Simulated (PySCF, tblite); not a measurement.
# C2H4ClF: metal-cation adducts, NMR shifts

Wanted: metal-cation adducts, NMR shifts for C2H4ClF (`FCCCl`).

Programs: tblite 0.8.0 and PySCF 2.14.0, with routines of our own; each step states its level. All values are computed. Atoms count from 0.

### Step 1. The system as given

8 atoms, charge 0, multiplicity 1; geometry from: start built from the parent or by distance geometry.

### Step 2. Relaxing the molecule with GFN2-xTB

The job: settings as JSON, then the geometry in Å.

```
{"job": {"kind": "relax", "xc": "GFN2-xTB", "basis": "xTB"}, "charge": 0, "multiplicity": 1}
F     -1.563900    -0.840200     0.207800
C     -0.752200     0.236200     0.034500
C      0.695700    -0.294300    -0.044100
Cl     1.824500     1.066900    -0.273000
H     -1.049200     0.760100    -0.834800
H     -0.882600     0.883500     0.913400
H      0.780900    -0.958400    -0.911200
H      0.964900    -0.835000     0.858200
```

Started as:

```sh
$ OMP_NUM_THREADS=1 python redox_run.py task.json out
```

This one command runs all jobs of the session in turn.

What it wrote:

```text
step      E/eV     max force
  0    -424.38763    1.754
  1    -424.42272    0.233
  2    -424.42466    0.130
  3    -424.42608    0.104
  4    -424.42699    0.107
  5    -424.42765    0.071
  6    -424.42795    0.053
  7    -424.42819    0.053
  8    -424.42842    0.053
  9    -424.42860    0.048
 10    -424.42870    0.044
 11    -424.42880    0.029
 12    -424.42890    0.036
 13    -424.42899    0.031
 14    -424.42904    0.017
 15    -424.42905    0.009
```

Step by step:

```csv
step,energy from step 0 (eV),largest force (eV/Å)
0,0.0000,1.7539
1,-0.0351,0.2329
2,-0.0370,0.1296
3,-0.0385,0.1037
4,-0.0394,0.1066
5,-0.0400,0.0715
6,-0.0403,0.0533
7,-0.0406,0.0531
8,-0.0408,0.0530
9,-0.0410,0.0484
10,-0.0411,0.0438
11,-0.0412,0.0292
12,-0.0413,0.0360
13,-0.0414,0.0310
14,-0.0414,0.0170
15,-0.0414,0.0085
```

Distances of close pairs at the start and the end, largest changes first:

```
  bond  before (Å)  after (Å)  change (Å)
 C1–H4       1.058      1.094      +0.037
 C1–C2       1.544      1.521      -0.023
 F0–C1       1.359      1.371      +0.012
C2–Cl3       1.783      1.777      -0.006
 C2–H6       1.096      1.090      -0.005
 C1–H5       1.099      1.094      -0.005
 C2–H7       1.086      1.090      +0.004
```

The next job starts from the end point, and lists it.

### Step 3. Infrared spectrum with GFN2-xTB

The job: settings as JSON, then the geometry in Å.

```
{"job": {"kind": "ir", "xc": "GFN2-xTB", "basis": "xTB"}, "charge": 0, "multiplicity": 1}
F     -1.596374    -0.830157     0.208712
C     -0.737511     0.227363     0.051785
C      0.685849    -0.298094    -0.052217
Cl     1.799187     1.070309    -0.266485
H     -1.038001     0.755403    -0.858513
H     -0.861768     0.877049     0.923526
H      0.793979    -0.957375    -0.913644
H      0.972754    -0.825674     0.857706
```

What it wrote:

```text
mode    cm-1     km/mol
  1      94.8     13.28
  2     230.1     10.80
  3     368.2     13.22
  4     764.9      9.17
  5     792.6      1.92
  6    1013.3      0.98
  7    1035.6     60.58
  8    1062.6     40.14
  9    1153.4      5.48
 10    1221.0      2.23
 11    1233.2      0.13
 12    1317.6      1.46
 13    1435.6      4.60
 14    1447.9      0.23
 15    2955.3     10.10
 16    2959.3     19.64
 17    2990.0      2.67
 18    2991.2      2.49
ZPE 149.932  H(298)-E 164.942  G(298)-E 76.036 kJ/mol  S 298.19 J/(mol K)
```

Which atoms move in the most intense modes:

```csv
cm⁻¹,km/mol,atoms
95,13.3,"F0 25 %, C1 22 %, C2 21 %"
230,10.8,"C2 28 %, C1 21 %, Cl3 21 %, F0 17 %"
368,13.2,"F0 49 %, Cl3 32 %, C1 14 %"
765,9.2,"C2 65 %, Cl3 19 %"
1036,60.6,"C1 50 %, F0 32 %, C2 12 %"
1063,40.1,"C1 43 %, C2 30 %"
2955,10.1,"H4 58 %, H5 29 %"
2959,19.6,"H5 61 %, H4 31 %"
```

### Step 4. Optimising the geometry at PBE0-D3(BJ)/def2-SVP

The job, as its differences from that of step 3:

```diff
@@ -1,2 +1,2 @@
-{"job": {"kind": "ir", "xc": "GFN2-xTB", "basis": "xTB"}, "charge": 0, "multiplicity": 1}
+{"job": {"xc": "PBE0", "basis": "def2-SVP", "d3": "d3bj", "grid": 1, "kind": "geom"}, "charge": 0, "multiplicity": 1}
 F     -1.596374    -0.830157     0.208712
```

What it wrote:

```text
step   0  E = -638.03543042  max force = 0.010658
step   1  E = -638.03610283  max force = 0.002215
step   2  E = -638.03613198  max force = 0.000187
step   3  E = -638.03614713  max force = 0.001030
step   4  E = -638.03615327  max force = 0.000364
optimisation converged
```

Wall time 9.1 s (1 thread of Arm Neoverse V1, shared host).

Step by step:

| step | energy from step 0 (eV) | largest force component (eV/Å) |
| --- | --- | --- |
| 0 | 0.0000 | 0.5481 |
| 1 | -0.0183 | 0.1139 |
| 2 | -0.0191 | 0.0096 |
| 3 | -0.0195 | 0.0530 |
| 4 | -0.0197 | 0.0187 |

Distances of close pairs at the start and the end, largest changes first:

```
  bond  before (Å)  after (Å)  change (Å)
 C1–C2       1.521      1.512      -0.009
 C1–H5       1.094      1.103      +0.008
 C2–H6       1.090      1.098      +0.008
 C2–H7       1.090      1.098      +0.008
 C1–H4       1.094      1.102      +0.008
C2–Cl3       1.777      1.779      +0.002
 F0–C1       1.371      1.370      -0.002
```

The final coordinates are the input of the step that follows.

```
                         at the end point                 value
  point group (found at 0.08 Å tolerance)                    Cs
rotational constants (GHz, main isotopes)  30.251, 2.410, 2.298
                        dipole moment (D)                  0.09
```

### Step 5. Harmonic vibrations (C2H4ClF): PBE0-D3(BJ)/def2-SVP

The job: settings as JSON, then the geometry in Å.

```
{"job": {"xc": "PBE0", "basis": "def2-SVP", "d3": "d3bj", "grid": 2, "kind": "hessian"}, "charge": 0, "multiplicity": 1}
F     -1.496298    -0.988281     0.251272
C     -0.758143     0.151412     0.072848
C      0.697378    -0.230818    -0.071721
Cl     1.680993     1.234312    -0.298617
H     -1.108973     0.676732    -0.830676
H     -0.896264     0.815505     0.942024
H      0.845105    -0.884321    -0.942008
H      1.053732    -0.751388     0.827329
```

What it wrote:

```text
coarse grid: 7368 points
cycle   1  E = -637.9286126592  dE =  2.571e-01  |g| = 4.553e-01  |ddm| = 2.658e+00
cycle   2  E = -637.9015590268  dE =  2.705e-02  |g| = 6.178e-01  |ddm| = 8.996e-01
cycle   3  E = -637.9654529058  dE = -6.389e-02  |g| = 4.469e-02  |ddm| = 5.204e-01
cycle   4  E = -637.9658670233  dE = -4.141e-04  |g| = 9.815e-03  |ddm| = 5.712e-02
cycle   5  E = -637.9658909537  dE = -2.393e-05  |g| = 1.960e-03  |ddm| = 1.453e-02
cycle   6  E = -637.9658916526  dE = -6.989e-07  |g| = 7.717e-04  |ddm| = 2.175e-03
final grid: 67256 points
cycle   7  E = -638.0360914241  dE = -1.380e-05  |g| = 6.474e-03  |ddm| = 1.490e-02
cycle   8  E = -638.0360843423  dE =  7.082e-06  |g| = 8.789e-03  |ddm| = 1.205e-02
cycle   9  E = -638.0361011428  dE = -1.680e-05  |g| = 6.363e-04  |ddm| = 6.957e-03
cycle  10  E = -638.0361012259  dE = -8.302e-08  |g| = 9.928e-05  |ddm| = 8.014e-04
cycle  11  E = -638.0361012273  dE = -1.474e-09  |g| = 3.722e-05  |ddm| = 1.179e-04
cycle  12  E = -638.0361012276  dE = -3.117e-10  |g| = 9.277e-06  |ddm| = 5.647e-05
cycle  13  E = -638.0361012277  dE = -1.705e-11  |g| = 2.718e-06  |ddm| = 1.058e-05
converged SCF energy = -638.0361012277

mode    cm-1
  1     135.0
  2     242.2
  3     394.0
  4     799.2
  5     808.6
  6    1052.3
  7    1098.0
  8    1127.1
  9    1218.7
 10    1268.7
 11    1292.2
 12    1422.8
 13    1475.9
 14    1501.7
 15    3073.2
 16    3113.4
 17    3137.3
 18    3190.4
ZPE 157.613  H(298)-E 172.180  G(298)-E 84.186 kJ/mol  S 295.14 J/(mol K)
```

Run time: 58 s. Hardware: 1 thread of Arm Neoverse V1, shared host; peak memory 1.3 GiB.

Zero-point energy 157.61 kJ/mol (xTB gave 149.93).

### Step 6. Single point (C₂H₄ClF): wB97X-D3(BJ)/def2-TZVP

Geometry: PBE0-D3(BJ)/def2-SVP.

The job, as its differences from that of step 5:

```diff
@@ -1,2 +1,2 @@
-{"job": {"xc": "PBE0", "basis": "def2-SVP", "d3": "d3bj", "grid": 2, "kind": "hessian"}, "charge": 0, "multiplicity": 1}
+{"job": {"kind": "sp", "xc": "wB97X", "basis": "def2-TZVP", "d3": "d3bj", "grid": 2}, "charge": 0, "multiplicity": 1}
 F     -1.496298    -0.988281     0.251272
```

What it wrote:

```text
coarse grid: 7368 points
cycle   1  E = -638.7412716044  dE =  3.872e-01  |g| = 5.662e-01  |ddm| = 1.910e+00
cycle   2  E = -638.7458465653  dE = -4.575e-03  |g| = 6.222e-01  |ddm| = 6.227e-01
cycle   3  E = -638.8062396441  dE = -6.039e-02  |g| = 4.362e-02  |ddm| = 2.797e-01
cycle   4  E = -638.8065921707  dE = -3.525e-04  |g| = 2.163e-02  |ddm| = 4.370e-02
cycle   5  E = -638.8066899416  dE = -9.777e-05  |g| = 5.375e-03  |ddm| = 1.789e-02
cycle   6  E = -638.8066985562  dE = -8.615e-06  |g| = 1.187e-03  |ddm| = 6.331e-03
final grid: 67256 points
cycle   7  E = -638.8014029633  dE = -4.440e-05  |g| = 5.890e-03  |ddm| = 2.125e-02
cycle   8  E = -638.8014044498  dE = -1.486e-06  |g| = 4.070e-03  |ddm| = 4.818e-03
cycle   9  E = -638.8014062818  dE = -1.832e-06  |g| = 8.908e-04  |ddm| = 2.135e-03
cycle  10  E = -638.8014063877  dE = -1.058e-07  |g| = 1.241e-04  |ddm| = 4.300e-04
cycle  11  E = -638.8014063921  dE = -4.419e-09  |g| = 3.121e-05  |ddm| = 1.678e-04
converged SCF energy = -638.8014063921
```

It took 7.2 s on 1 thread of Arm Neoverse V1, shared host; peak memory 0.62 GiB.

The fields below are evaluated on a grid from the run's orbitals.

Frontier orbitals at wB97X/def2-TZVP, with the share of their density that lies nearest to each atom:

```csv
orbital,energy (eV),lies on
HOMO,-11.29,"Cl3 80 %; H6, H7 about 7 % each"
LUMO,2.72,"Cl3 31 %; C2 18 %; H6, H7 about 11 % each"
```

ELF in a plane through or near 4 of the atoms.

Values, 10 rows by 14 columns:
```
0.00 0.00 0.00 0.00 0.00 0.00 0.00 0.00 0.00 0.00 0.00 0.00 0.00 0.00
0.00 0.00 0.00 0.04 0.18 0.22 0.04 0.00 0.00 0.00 0.00 0.00 0.00 0.00
0.00 0.01 0.20 0.52 0.83 0.87 0.46 0.01 0.02 0.01 0.00 0.00 0.00 0.00
0.00 0.11 0.69 0.80 0.57 0.71 0.29 0.04 0.34 0.25 0.05 0.00 0.00 0.00
0.00 0.16 0.80 0.91 0.22 0.79 0.38 0.40 0.49 0.57 0.08 0.00 0.00 0.00
0.00 0.02 0.29 0.31 0.31 0.29 0.35 0.93 0.28 0.69 0.62 0.26 0.01 0.00
0.00 0.00 0.00 0.01 0.21 0.65 0.48 0.15 0.65 0.48 0.85 0.42 0.04 0.00
0.00 0.00 0.00 0.00 0.04 0.12 0.07 0.01 0.47 0.64 0.41 0.06 0.00 0.00
0.00 0.00 0.00 0.00 0.00 0.00 0.00 0.00 0.03 0.05 0.02 0.00 0.00 0.00
0.00 0.00 0.00 0.00 0.00 0.00 0.00 0.00 0.00 0.00 0.00 0.00 0.00 0.00
```
The map spans 8.7 Å across and 7.5 Å up, centred on the molecule. Atoms in the plane (x, y in Å): F0 (1.6, -0.9), C1 (0.8, 0.2), C2 (-0.7, -0.3), Cl3 (-1.8, 1.1).

log10 of the density (e/Å³) in the same plane.

Ten even steps from '0' (-4.0) to '9' (2.9):
```
0000000111100000000000000000
0000111222221100000000000000
0001122233222111000000000000
0012233444433221111100000000
0122344555543322222211000000
0123445565554333333221100000
1223455787654444444332100000
1223456787654445555432110000
1223455666655555655432210000
1123445555565566765543221000
0112334455576666666554322000
0011223445566555667765432000
0001122344555544569965432000
0000112334444434566654322000
0000011223333333445543321000
0000001122232222334332210000
0000000111111111222221100000
0000000000000000011100000000
0000000000000000000000000000
0000000000000000000000000000
```
The map spans 8.7 Å across and 7.5 Å up, centred on the molecule. Atoms in the plane (x, y in Å): F0 (1.6, -0.9), C1 (0.8, 0.2), C2 (-0.7, -0.3), Cl3 (-1.8, 1.1).

On the surface of density 0.002 e/bohr³ the electrostatic potential runs from -0.77 V near F0 to 1.16 V near H6.

### Step 7. Optimising the geometry with GFN2-xTB

This step treats C₂H₄ClFK+, `FCCCl.[K+]`.

The job: settings as JSON, then the geometry in Å.

```
{"job": {"kind": "relax", "xc": "GFN2-xTB", "basis": "xTB"}, "charge": 1, "multiplicity": 1}
F     -1.480100    -0.994400     0.246000
C     -0.768900     0.160100     0.049800
C      0.714800    -0.238400    -0.068500
Cl     1.678500     1.248900    -0.319200
H     -1.112200     0.672900    -0.819300
H     -0.907300     0.813800     0.933200
H      0.845500    -0.878500    -0.953000
H      1.065200    -0.742400     0.832400
K      3.683200     3.645500    -0.960400
```

What it wrote:

```text
step      E/eV     max force
  0    -419.98707    1.549
  1    -420.01875    0.291
  2    -420.02483    0.232
  3    -420.03360    0.231
  4    -420.03564    0.231
  5    -420.04374    0.219
  6    -420.04839    0.226
  7    -420.05646    0.269
  8    -420.06522    0.292
  9    -420.07559    0.365
 10    -420.08369    0.282
 11    -420.08846    0.211
 12    -420.09094    0.135
 13    -420.09342    0.146
 14    -420.09494    0.112
 15    -420.09573    0.064
 16    -420.09608    0.048
 17    -420.09634    0.052
 18    -420.09657    0.045
 19    -420.09673    0.030
 20    -420.09681    0.029
 21    -420.09690    0.028
 22    -420.09707    0.045
 23    -420.09733    0.062
 24    -420.09762    0.061
 25    -420.09780    0.034
 26    -420.09790    0.033
 27    -420.09801    0.036
 28    -420.09822    0.063
 29    -420.09856    0.086
 30    -420.09906    0.084
 31    -420.09969    0.085
 32    -420.10062    0.120
 33    -420.10222    0.153
 34    -420.10487    0.223
 35    -420.10818    0.238
 36    -420.11110    0.202
 37    -420.11369    0.189
 38    -420.11517    0.208
 39    -420.11729    0.176
 40    -420.11879    0.104
 41    -420.11998    0.066
 42    -420.12033    0.061
 43    -420.12085    0.051
 44    -420.12122    0.042
 45    -420.12149    0.041
 46    -420.12164    0.036
 47    -420.12174    0.030
 48    -420.12184    0.024
 49    -420.12195    0.024
 50    -420.12205    0.022
 51    -420.12211    0.020
 52    -420.12217    0.021
 53    -420.12225    0.030
 54    -420.12237    0.035
 55    -420.12256    0.040
 56    -420.12293    0.057
 57    -420.12355    0.069
 58    -420.12428    0.057
 59    -420.12477    0.048
 60    -420.12500    0.032
 61    -420.12506    0.017
 62    -420.12510    0.011
 63    -420.12512    0.009
```

Step by step: (not every step is listed)

| step | energy from step 0 (eV) | largest force (eV/Å) |
| --- | --- | --- |
| 0 | 0.0000 | 1.5494 |
| 1 | -0.0317 | 0.2914 |
| 2 | -0.0378 | 0.2325 |
| 3 | -0.0465 | 0.2315 |
| 4 | -0.0486 | 0.2307 |
| 5 | -0.0567 | 0.2192 |
| 6 | -0.0613 | 0.2263 |
| 7 | -0.0694 | 0.2690 |
| 8 | -0.0781 | 0.2921 |
| 13 | -0.1063 | 0.1461 |
| 18 | -0.1095 | 0.0454 |
| 23 | -0.1103 | 0.0617 |
| 28 | -0.1112 | 0.0627 |
| 33 | -0.1151 | 0.1535 |
| 38 | -0.1281 | 0.2081 |
| 43 | -0.1338 | 0.0512 |
| 48 | -0.1348 | 0.0244 |
| 53 | -0.1352 | 0.0302 |
| 58 | -0.1372 | 0.0572 |
| 59 | -0.1377 | 0.0478 |
| 60 | -0.1379 | 0.0324 |
| 61 | -0.1380 | 0.0169 |
| 62 | -0.1380 | 0.0115 |
| 63 | -0.1380 | 0.0094 |

Close pairs (by a distance rule), those that changed most:

```csv
bond,before (Å),after (Å),change (Å)
Cl3–K8,3.190,2.887,-0.302
C1–H4,1.066,1.096,+0.030
C2–Cl3,1.790,1.763,-0.027
C1–C2,1.541,1.527,-0.014
C1–H5,1.108,1.095,-0.012
C2–H6,1.100,1.091,-0.008
F0–C1,1.370,1.362,-0.008
C2–H7,1.090,1.091,+0.001
```

The next job starts from the end point, and lists it.

### Step 8. Infrared spectrum with GFN2-xTB

The job: settings as JSON, then the geometry in Å.

```
{"job": {"kind": "ir", "xc": "GFN2-xTB", "basis": "xTB"}, "charge": 1, "multiplicity": 1}
F     -1.263986    -1.174951     0.038563
C     -0.788012     0.100441     0.078712
C      0.731224     0.027933    -0.054553
Cl     1.389045     1.662643    -0.099108
H     -1.241946     0.646869    -0.756218
H     -1.093484     0.538027     1.035137
H      1.004038    -0.479053    -0.981412
H      1.169274    -0.486929     0.802086
K      3.812702     2.852496    -1.122248
```

What it wrote:

```text
mode    cm-1     km/mol
  1       6.1      1.12
  2      34.1      2.64
  3      83.4     13.35
  4      90.9      9.35
  5     235.4     13.50
  6     371.5     14.26
  7     761.6      4.84
  8     794.7      3.56
  9    1019.8      1.43
 10    1043.5     18.86
 11    1064.4     75.16
 12    1149.4      5.68
 13    1223.7      0.75
 14    1225.9      0.45
 15    1312.4      0.91
 16    1415.4      6.54
 17    1440.3      0.88
 18    2937.9     11.79
 19    2949.5     10.12
 20    2977.0      0.97
 21    2982.4      0.24
ZPE 150.247  H(298)-E 171.984  G(298)-E 62.012 kJ/mol  S 368.85 J/(mol K)
```

Which atoms move in the most intense modes:

```
cm⁻¹  km/mol                                atoms
  83    13.3  C1 23 %, F0 21 %, C2 20 %, Cl3 11 %
  91     9.3                    K8 61 %, Cl3 19 %
 235    13.5  C2 28 %, Cl3 22 %, C1 21 %, F0 16 %
 372    14.3           F0 48 %, Cl3 34 %, C1 13 %
1044    18.9                     C1 42 %, C2 42 %
1064    75.2                     C1 51 %, F0 39 %
2938    11.8                              H4 89 %
2950    10.1                              H5 86 %
```

### Step 9. Relaxing the molecule at PBE0-D3(BJ)/def2-SVP

This step treats C2H4ClFK+, `FCCCl.[K+]`.

The job, as its differences from that of step 8:

```diff
@@ -1,2 +1,2 @@
-{"job": {"kind": "ir", "xc": "GFN2-xTB", "basis": "xTB"}, "charge": 1, "multiplicity": 1}
+{"job": {"xc": "PBE0", "basis": "def2-SVP", "d3": "d3bj", "grid": 1, "kind": "geom"}, "charge": 1, "multiplicity": 1}
 F     -1.263986    -1.174951     0.038563
```

What it wrote:

```text
step   0  E = -1237.55361659  max force = 0.017101
step   1  E = -1237.55560525  max force = 0.002588
step   2  E = -1237.55597092  max force = 0.001168
step   3  E = -1237.55609579  max force = 0.001101
step   4  E = -1237.55617177  max force = 0.001240
step   5  E = -1237.55607732  max force = 0.003103
step   6  E = -1237.55620727  max force = 0.000971
step   7  E = -1237.55622294  max force = 0.000926
step   8  E = -1237.55623223  max force = 0.000439
optimisation converged
```

Wall time 38 s (1 thread of Arm Neoverse V1, shared host).

Along the way: (the energy doesn't fall at every step)

```csv
step,energy from step 0 (eV),largest force component (eV/Å)
0,0.0000,0.8794
1,-0.0541,0.1331
2,-0.0641,0.0601
3,-0.0675,0.0566
4,-0.0695,0.0638
5,-0.0670,0.1596
6,-0.0705,0.0499
7,-0.0709,0.0476
8,-0.0712,0.0226
```

Distances of close pairs at the start and the end, largest changes first:

```
  bond  before (Å)  after (Å)  change (Å)
Cl3–K8       2.887      3.066      +0.179
C2–Cl3       1.763      1.808      +0.045
 C1–C2       1.527      1.516      -0.011
 C1–H5       1.095      1.102      +0.007
 C2–H6       1.091      1.098      +0.006
 C1–H4       1.096      1.103      +0.006
 C2–H7       1.091      1.097      +0.006
 F0–C1       1.362      1.361      -0.001
```

The next job starts from the end point, and lists it.

| at the end point | value |
| --- | --- |
| point group (found at 0.08 Å tolerance) | C1 |
| rotational constants (GHz, main isotopes) | 15.670, 0.683, 0.661 |

### Step 10. Harmonic vibrations (C2H4ClFK+): PBE0-D3(BJ)/def2-SVP

The job: settings as JSON, then the geometry in Å.

```
{"job": {"xc": "PBE0", "basis": "def2-SVP", "d3": "d3bj", "grid": 2, "kind": "hessian"}, "charge": 1, "multiplicity": 1}
F     -1.262555    -1.156818     0.250022
C     -0.815398     0.127576     0.195937
C      0.660590     0.059920    -0.143768
Cl     1.329708     1.735249    -0.257043
H     -1.367785     0.685151    -0.578506
H     -0.969248     0.621124     1.169574
H      0.821986    -0.423637    -1.115757
H      1.229290    -0.464510     0.634599
K      4.129968     2.556642    -1.197547
```

What it wrote:

```text
coarse grid: 9776 points
cycle   1  E = -1237.4565942990  dE =  4.045e-01  |g| = 4.576e-01  |ddm| = 2.855e+00
cycle   2  E = -1237.4257759964  dE =  3.082e-02  |g| = 6.418e-01  |ddm| = 9.376e-01
cycle   3  E = -1237.4948783101  dE = -6.910e-02  |g| = 3.958e-02  |ddm| = 5.481e-01
cycle   4  E = -1237.4951803748  dE = -3.021e-04  |g| = 1.022e-02  |ddm| = 4.808e-02
cycle   5  E = -1237.4952067392  dE = -2.636e-05  |g| = 2.172e-03  |ddm| = 1.584e-02
cycle   6  E = -1237.4952078096  dE = -1.070e-06  |g| = 4.906e-04  |ddm| = 2.822e-03
final grid: 79936 points
cycle   7  E = -1237.5560647296  dE = -1.753e-05  |g| = 5.533e-03  |ddm| = 1.610e-02
cycle   8  E = -1237.5560613624  dE =  3.367e-06  |g| = 7.080e-03  |ddm| = 1.020e-02
cycle   9  E = -1237.5560718404  dE = -1.048e-05  |g| = 7.749e-04  |ddm| = 5.498e-03
cycle  10  E = -1237.5560719569  dE = -1.164e-07  |g| = 8.842e-05  |ddm| = 8.484e-04
cycle  11  E = -1237.5560719581  dE = -1.255e-09  |g| = 3.181e-05  |ddm| = 1.065e-04
cycle  12  E = -1237.5560719584  dE = -2.431e-10  |g| = 7.722e-06  |ddm| = 4.773e-05
cycle  13  E = -1237.5560719584  dE = -1.660e-11  |g| = 2.272e-06  |ddm| = 1.027e-05
converged SCF energy = -1237.5560719584

mode    cm-1
  1      16.4
  2      33.9
  3     114.4
  4     124.2
  5     240.9
  6     386.5
  7     749.2
  8     798.9
  9    1049.5
 10    1089.7
 11    1148.6
 12    1217.6
 13    1270.0
 14    1293.5
 15    1425.1
 16    1469.7
 17    1505.4
 18    3077.1
 19    3127.4
 20    3144.0
 21    3213.4
ZPE 158.476  H(298)-E 179.687  G(298)-E 71.568 kJ/mol  S 362.63 J/(mol K)
```

Run time: 2.2 min. Hardware: 1 thread of Arm Neoverse V1, shared host; peak memory 1.6 GiB.

Zero-point energy 158.48 kJ/mol (xTB gave 150.25).

### Step 11. Single point (C₂H₄ClFK+): wB97X-D3(BJ)/def2-TZVP

Geometry: PBE0-D3(BJ)/def2-SVP.

The job, as its differences from that of step 10:

```diff
@@ -1,2 +1,2 @@
-{"job": {"xc": "PBE0", "basis": "def2-SVP", "d3": "d3bj", "grid": 2, "kind": "hessian"}, "charge": 1, "multiplicity": 1}
+{"job": {"kind": "sp", "xc": "wB97X", "basis": "def2-TZVP", "d3": "d3bj", "grid": 2}, "charge": 1, "multiplicity": 1}
 F     -1.262555    -1.156818     0.250022
```

What it wrote:

```text
coarse grid: 9776 points
cycle   1  E = -1238.5059600839  dE =  5.238e-01  |g| = 5.743e-01  |ddm| = 2.059e+00
cycle   2  E = -1238.5122670322  dE = -6.307e-03  |g| = 6.292e-01  |ddm| = 6.355e-01
cycle   3  E = -1238.5739082121  dE = -6.164e-02  |g| = 4.676e-02  |ddm| = 2.852e-01
cycle   4  E = -1238.5743044099  dE = -3.962e-04  |g| = 2.159e-02  |ddm| = 4.835e-02
cycle   5  E = -1238.5744078615  dE = -1.035e-04  |g| = 5.848e-03  |ddm| = 2.038e-02
cycle   6  E = -1238.5744169989  dE = -9.137e-06  |g| = 1.116e-03  |ddm| = 6.669e-03
final grid: 79936 points
cycle   7  E = -1238.5655854022  dE = -5.403e-05  |g| = 6.415e-03  |ddm| = 2.355e-02
cycle   8  E = -1238.5655873060  dE = -1.904e-06  |g| = 4.491e-03  |ddm| = 5.354e-03
cycle   9  E = -1238.5655895569  dE = -2.251e-06  |g| = 9.560e-04  |ddm| = 2.371e-03
cycle  10  E = -1238.5655896791  dE = -1.222e-07  |g| = 1.470e-04  |ddm| = 4.775e-04
cycle  11  E = -1238.5655896852  dE = -6.058e-09  |g| = 3.316e-05  |ddm| = 1.685e-04
converged SCF energy = -1238.5655896852
```

Wall time 12 s (1 thread of Arm Neoverse V1, shared host); peak memory 0.76 GiB.

(Continued in part 2 of 4.)
